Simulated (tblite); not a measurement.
# A workflow on CH6AlF2N (SMILES [NH3+][AlH2-][CH](F)F)

We compute the response to a field (IPEA1-xTB), then the polarisability, then the polarisability of CH6AlF2N. 

The calculation is run with tblite 0.8.0.

## (1) Starting point

CH6AlF2N: 11 atoms, total charge 0, spin state singlet. SMILES: `[NH3+][AlH2-][CH](F)F`. Geometry: a GFN2-xTB relaxation, a rough one for these elements and not checked as a minimum. This is one conformer, not always the lowest.

Bond lengths: N1–Al2 2.045 Å, Al2–C3 2.062 Å, C3–F4 1.423 Å, C3–F5 1.383 Å, N1–H6 1.021 Å, N1–H7 1.022 Å, N1–H8 1.017 Å, Al2–H9 1.545 Å, Al2–H10 1.544 Å, C3–H11 1.098 Å. Some angles: N1–Al2–C3 91.4°, Al2–C3–F4 81.6°, Al2–C3–F5 115.1°, F4–C3–F5 102.7°, N1–Al2–H9 103.3°, N1–Al2–H10 102.8°, C3–Al2–H9 113.6°, C3–Al2–H10 115.9°, Al2–N1–H6 109.1°, Al2–N1–H7 107.7°.

## (2) The response to a field at IPEA1-xTB (run 1)

calc.py

```python
import json
import numpy as np
from tblite.interface import Calculator
from tblite.library import ffi

symbols = ["N", "Al", "C", "F", "F", "H", "H", "H", "H", "H", "H"]
numbers = np.array([7, 13, 6, 9, 9, 1, 1, 1, 1, 1, 1])
positions = np.array([
    [-1.180970, 0.283750, 0.752160],
    [0.862280, 0.259080, 0.668560],
    [0.826330, -0.282230, -1.320420],
    [0.354840, -1.503810, -0.764210],
    [-0.269230, 0.170790, -2.032860],
    [-1.527360, -0.676650, 0.732860],
    [-1.520620, 0.746270, -0.093620],
    [-1.588810, 0.755250, 1.555840],
    [1.243990, -0.898560, 1.617320],
    [1.234330, 1.728830, 0.959800],
    [1.565220, -0.582740, -2.075440],
]) / 0.5291772

def dipole(field):
    calculator = Calculator("IPEA1-xTB", numbers, positions, charge=0, uhf=0)
    calculator.set("verbosity", 0)
    calculator.set("accuracy", 0.01)
    calculator.add("electric-field", ffi.new("double[3]", list(field)))
    return calculator.singlepoint()

F = 0.0001  # field step, atomic units
result = dipole([0.0, 0.0, 0.0])
alpha = np.array([(dipole(F * v).get('dipole') - dipole(-F * v).get('dipole')) / (2 * F) for v in np.eye(3)])
print(f"E = {result.get('energy'):.8f} Eh")
print("polarizability tensor (bohr^3)")
for row in alpha:
    print("".join(f"{v:12.4f}" for v in row))
w = np.linalg.eigvalsh((alpha + alpha.T) / 2)
print("principal values", np.round(w, 3), " isotropic %.3f" % w.mean())
out = {k: np.asarray(result.get(k)).tolist() for k in ("energy", "gradient", "charges", "dipole", "orbital-energies", "orbital-occupations")}
out.update(symbols=symbols, positions=(positions * 0.529177210903).tolist(), alpha=alpha.tolist())
json.dump(out, open("results.json", "w"))
```

On the command line:

```console
python calc.py
```

Standard output:

```text
E = -21.75622097 Eh
polarizability tensor (bohr^3)
     27.4746     -0.7203     -0.5374
     -0.7203     30.3178      1.0548
     -0.5374      1.0548     35.4841
principal values [27.293 30.239 35.745]  isotropic 31.092
```

It took 0.33 s on 1 thread of Intel Xeon at 2.50GHz (Skylake/Cascade Lake), shared host.

## (3) The polarisability at IPEA1-xTB (run 2)

job.py

```python
import json
import numpy as np
from tblite.interface import Calculator
from tblite.library import ffi

symbols = ["N", "Al", "C", "F", "F", "H", "H", "H", "H", "H", "H"]
numbers = np.array([7, 13, 6, 9, 9, 1, 1, 1, 1, 1, 1])
positions = np.array([
    [-1.180970, 0.283750, 0.752160],
    [0.862280, 0.259080, 0.668560],
    [0.826330, -0.282230, -1.320420],
    [0.354840, -1.503810, -0.764210],
    [-0.269230, 0.170790, -2.032860],
    [-1.527360, -0.676650, 0.732860],
    [-1.520620, 0.746270, -0.093620],
    [-1.588810, 0.755250, 1.555840],
    [1.243990, -0.898560, 1.617320],
    [1.234330, 1.728830, 0.959800],
    [1.565220, -0.582740, -2.075440],
]) / 0.529177210903

def dipole(field):
    calc = Calculator("IPEA1-xTB", numbers, positions, charge=0, uhf=0)
    calc.set("verbosity", 0)
    calc.set("accuracy", 0.01)
    calc.add("electric-field", ffi.new("double[3]", list(field)))
    return calc.singlepoint()

F = 0.0005  # field step, atomic units
sp = dipole([0.0, 0.0, 0.0])
alpha = np.array([(dipole(F * v).get('dipole') - dipole(-F * v).get('dipole')) / (2 * F) for v in np.eye(3)])
print(f"E = {sp.get('energy'):.8f} Eh")
print("polarizability tensor (bohr^3)")
for row in alpha:
    print("".join(f"{v:12.4f}" for v in row))
w = np.linalg.eigvalsh((alpha + alpha.T) / 2)
print("principal values", np.round(w, 3), " isotropic %.3f" % w.mean())
out = {k: np.asarray(sp.get(k)).tolist() for k in ("energy", "gradient", "charges", "dipole", "orbital-energies", "orbital-occupations")}
out.update(symbols=symbols, positions=(positions * 0.529177210903).tolist(), alpha=alpha.tolist())
json.dump(out, open("results.json", "w"))
```

On the command line:

```console
python job.py
```

Standard output:

```text
E = -21.75622097 Eh
polarizability tensor (bohr^3)
     27.4753     -0.7204     -0.5377
     -0.7203     30.3182      1.0548
     -0.5375      1.0548     35.4852
principal values [27.293 30.239 35.746]  isotropic 31.093
```

It took 0.56 s on 1 thread of Intel Xeon at 2.50GHz (Skylake/Cascade Lake), shared host.

## (4) The polarisability at IPEA1-xTB (run 3)

script.py

```python
# IPEA1-xTB finite-field polarizability
import json
import numpy as np
from tblite.interface import Calculator
from tblite.library import ffi

symbols = ["N", "Al", "C", "F", "F", "H", "H", "H", "H", "H", "H"]
numbers = np.array([7, 13, 6, 9, 9, 1, 1, 1, 1, 1, 1])
positions = np.array([
    [-1.180970, 0.283750, 0.752160],
    [0.862280, 0.259080, 0.668560],
    [0.826330, -0.282230, -1.320420],
    [0.354840, -1.503810, -0.764210],
    [-0.269230, 0.170790, -2.032860],
    [-1.527360, -0.676650, 0.732860],
    [-1.520620, 0.746270, -0.093620],
    [-1.588810, 0.755250, 1.555840],
    [1.243990, -0.898560, 1.617320],
    [1.234330, 1.728830, 0.959800],
    [1.565220, -0.582740, -2.075440],
]) / 0.529177210903

def dipole(field):
    calc = Calculator("IPEA1-xTB", numbers, positions, charge=0, uhf=0)
    calc.set("verbosity", 0)
    calc.set("accuracy", 0.01)
    calc.add("electric-field", ffi.new("double[3]", list(field)))
    return calc.singlepoint()

F = 0.002  # field step, atomic units
sp = dipole([0.0, 0.0, 0.0])
alpha = np.array([(dipole(F * v).get('dipole') - dipole(-F * v).get('dipole')) / (2 * F) for v in np.eye(3)])
print(f"E = {sp.get('energy'):.8f} Eh")
print("polarizability tensor (bohr^3)")
for row in alpha:
    print("".join(f"{v:12.4f}" for v in row))
w = np.linalg.eigvalsh((alpha + alpha.T) / 2)
print("principal values", np.round(w, 3), " isotropic %.3f" % w.mean())
out = {k: np.asarray(sp.get(k)).tolist() for k in ("energy", "gradient", "charges", "dipole", "orbital-energies", "orbital-occupations")}
out.update(symbols=symbols, positions=(positions * 0.529177210903).tolist(), alpha=alpha.tolist())
json.dump(out, open("results.json", "w"))
```

On the command line:

```console
python script.py
```

Standard output:

```text
E = -21.75622097 Eh
polarizability tensor (bohr^3)
     27.4874     -0.7218     -0.5422
     -0.7209     30.3249      1.0552
     -0.5386      1.0562     35.5016
principal values [27.305 30.246 35.763]  isotropic 31.105
```

It took 0.35 s on 1 thread of Intel Xeon at 2.50GHz (Skylake/Cascade Lake), shared host.

## (5) Outcome

```
                                    quantity         value
              run 1, IPEA1-xTB: total energy  -21.75622 Eh
             run 1, IPEA1-xTB: dipole moment        4.50 D
               run 1, IPEA1-xTB: HOMO energy     -10.87 eV
               run 1, IPEA1-xTB: LUMO energy      -6.71 eV
             run 1, IPEA1-xTB: HOMO–LUMO gap       4.16 eV
  run 1, IPEA1-xTB: largest force on an atom    1.630 eV/Å
run 1, IPEA1-xTB: mean static polarisability    31.1 bohr³
```

What this shows: Mulliken charges (run 1, IPEA1-xTB) run from -0.27 on N1 to +0.22 on Al2. The largest force (run 3, IPEA1-xTB) is 1.63 eV/Å: the shape isn't a stationary point for this species at this level. The largest force (run 2, IPEA1-xTB) is 1.63 eV/Å: the shape isn't a stationary point for this species at this level. The largest force (run 1, IPEA1-xTB) is 1.63 eV/Å: the shape isn't a stationary point for this species at this level. Mulliken charges (run 2, IPEA1-xTB) run from -0.27 on N1 to +0.22 on Al2. Mulliken charges (run 3, IPEA1-xTB) run from -0.27 on N1 to +0.22 on Al2.
